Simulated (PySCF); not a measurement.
**C2H6NSi (SMILES [N]=CC[SiH3]) at CASSCF(3,5)/cc-pVDZ**

What is the vertical doublet–quartet gap of C2H6NSi at CASSCF(3,5)/cc-pVDZ? 

Program for the calculation: PySCF 2.14.0.

2 further runs of the same task are left out: 2 set aside as unsound or not needed.

## 1. The structure to begin with

C2H6NSi: 10 atoms, total charge 0, spin state doublet. SMILES: `[N]=CC[SiH3]`. The coordinates come from a GFN2-xTB relaxation.

Bond lengths: N1–C2 1.220 Å, C2–C3 1.502 Å, C3–Si4 1.914 Å, C2–H5 1.101 Å, C3–H6 1.090 Å, C3–H7 1.089 Å, Si4–H8 1.459 Å, Si4–H9 1.465 Å, Si4–H10 1.463 Å. Some angles: N1–C2–C3 127.6°, C2–C3–Si4 109.7°, N1–C2–H5 120.5°, C3–C2–H5 112.0°, C2–C3–H6 109.0°, C2–C3–H7 108.9°, Si4–C3–H6 110.2°, Si4–C3–H7 110.4°, C3–Si4–H8 109.3°, C3–Si4–H9 108.1°.

## 2. The energy at CASSCF(3,5)/cc-pVDZ

File input.py:

```python
# [N]=CC[SiH3]
import numpy
from pyscf import gto, scf, mp, mcscf

system = gto.M(
    atom='''
N     -2.110238     0.908354    -4.034679
C     -1.254721     1.595496    -2.006284
C      1.087254     0.653543    -0.707457
Si     0.178693    -1.649712     1.928711
H     -2.238532     3.045558    -0.883296
H      2.113130     2.259810     0.073246
H      2.287778    -0.281758    -2.093495
H     -1.116809    -3.821744     0.831990
H     -1.473722    -0.317531     3.706225
H      2.527206    -2.392015     3.185039
''',
    unit='bohr',
    verbose=3,
    basis='cc-pvdz',
    spin=1,
    max_memory=1860,
)

mf = system.ROHF()
mf.conv_tol = 1e-10
mf.kernel()
if not mf.converged:
    mf = mf.newton().run(mf.mo_coeff, mf.mo_occ)

pt = mp.MP2(scf.addons.convert_to_uhf(mf)).run()
noons, natorbs = mcscf.addons.make_natural_orbitals(pt)
print('natural occupations', numpy.round(noons[:40], 4))
cas = mcscf.CASSCF(mf, 5, 3)
cas.fix_spin_(ss=0.75)
cas.natorb = True
cas.kernel(natorbs)
e_tot = cas.e_tot
print('E(%s) = %.9f' % ('CASSCF', e_tot))
```

Launch:

```sh
$ OMP_NUM_THREADS=1 python input.py
```

What it wrote:

```text
converged SCF energy = -422.564345830356
E(UMP2) = -423.080761380103  E_corr = -0.516415549746885
E(SCS-UMP2) = -423.082377017936  E_corr = -0.518031187580351
natural occupations [2.     1.9999 1.9998 1.9998 1.9998 1.9996 1.9996 1.9996 1.9851 1.9817
 1.9778 1.9733 1.973  1.9719 1.9665 1.9649 1.9599 1.9555 1.9388 0.9938
 0.0507 0.0238 0.0214 0.0208 0.0174 0.0167 0.0145 0.0137 0.0135 0.0123
 0.0104 0.0095 0.009  0.009  0.0083 0.0082 0.0076 0.007  0.0063 0.0062]
CASSCF energy = -422.605300559941
CASCI E = -422.605300559941  E(CI) = -2.87837114811549  S^2 = 0.7500000
E(CASSCF) = -422.605300560
```

Wall time 19 s (1 thread of Arm Neoverse V1, shared host); peak memory 0.31 GiB.

## 3. The quartet, same level

File input.py:

```python
import numpy
from pyscf import gto, scf, mp, mcscf

mol = gto.M(
    atom='''
N     -2.110238     0.908354    -4.034679
C     -1.254721     1.595496    -2.006284
C      1.087254     0.653543    -0.707457
Si     0.178693    -1.649712     1.928711
H     -2.238532     3.045558    -0.883296
H      2.113130     2.259810     0.073246
H      2.287778    -0.281758    -2.093495
H     -1.116809    -3.821744     0.831990
H     -1.473722    -0.317531     3.706225
H      2.527206    -2.392015     3.185039
''',
    max_memory=1860,
    unit='bohr',
    basis='cc-pvdz',
    verbose=3,
    spin=3,
)

calc0 = scf.ROHF(mol)
calc0.conv_tol = 1e-10
calc0.kernel()
if not calc0.converged:
    calc0 = calc0.newton().run(calc0.mo_coeff, calc0.mo_occ)

pt = mp.MP2(scf.addons.convert_to_uhf(calc0)).run()
noons, natorbs = mcscf.addons.make_natural_orbitals(pt)
print('natural occupations', numpy.round(noons[:40], 4))
cas = mcscf.CASSCF(calc0, 5, 3)
cas.fix_spin_(ss=3.75)
cas.natorb = True
cas.kernel(natorbs)
energy = cas.e_tot
print(f'total energy: {energy:.8f} hartree')
```

Launch:

```sh
$ OMP_NUM_THREADS=1 python input.py
```

What it wrote:

```text
converged SCF energy = -422.400236783261
E(UMP2) = -422.867139048209  E_corr = -0.466902264947698
E(SCS-UMP2) = -422.868596333584  E_corr = -0.468359550322822
natural occupations [2.     1.9999 1.9998 1.9998 1.9998 1.9996 1.9996 1.9996 1.9847 1.982
 1.9784 1.9754 1.9732 1.973  1.9703 1.9661 1.9607 1.957  0.9966 0.9956
 0.9899 0.0224 0.0211 0.0179 0.0158 0.0151 0.0144 0.0137 0.0133 0.0123
 0.0092 0.009  0.0088 0.0085 0.0081 0.0078 0.0067 0.0063 0.0061 0.0058]
CASSCF energy = -422.404247660964
CASCI E = -422.404247660964  E(CI) = -2.60658514309034  S^2 = 3.7500000
total energy: -422.40424766 hartree
```

Run time: 15 s. Hardware: 1 thread of Arm Neoverse V1, shared host; peak memory 0.31 GiB.

## 4. Results

Level: CASSCF(3,5)/cc-pVDZ.

| quantity | value |
| --- | --- |
| doublet: total energy | -422.60530 Eh |
| doublet: dipole moment (Hartree–Fock density) | 2.74 D |
| quartet: total energy | -422.40425 Eh |
| quartet: dipole moment (Hartree–Fock density) | 1.72 D |
| vertical energy of the quartet above the doublet | 5.471 eV |

What this shows: At this shape the quartet lies 5.47 eV (528 kJ/mol) above the doublet.
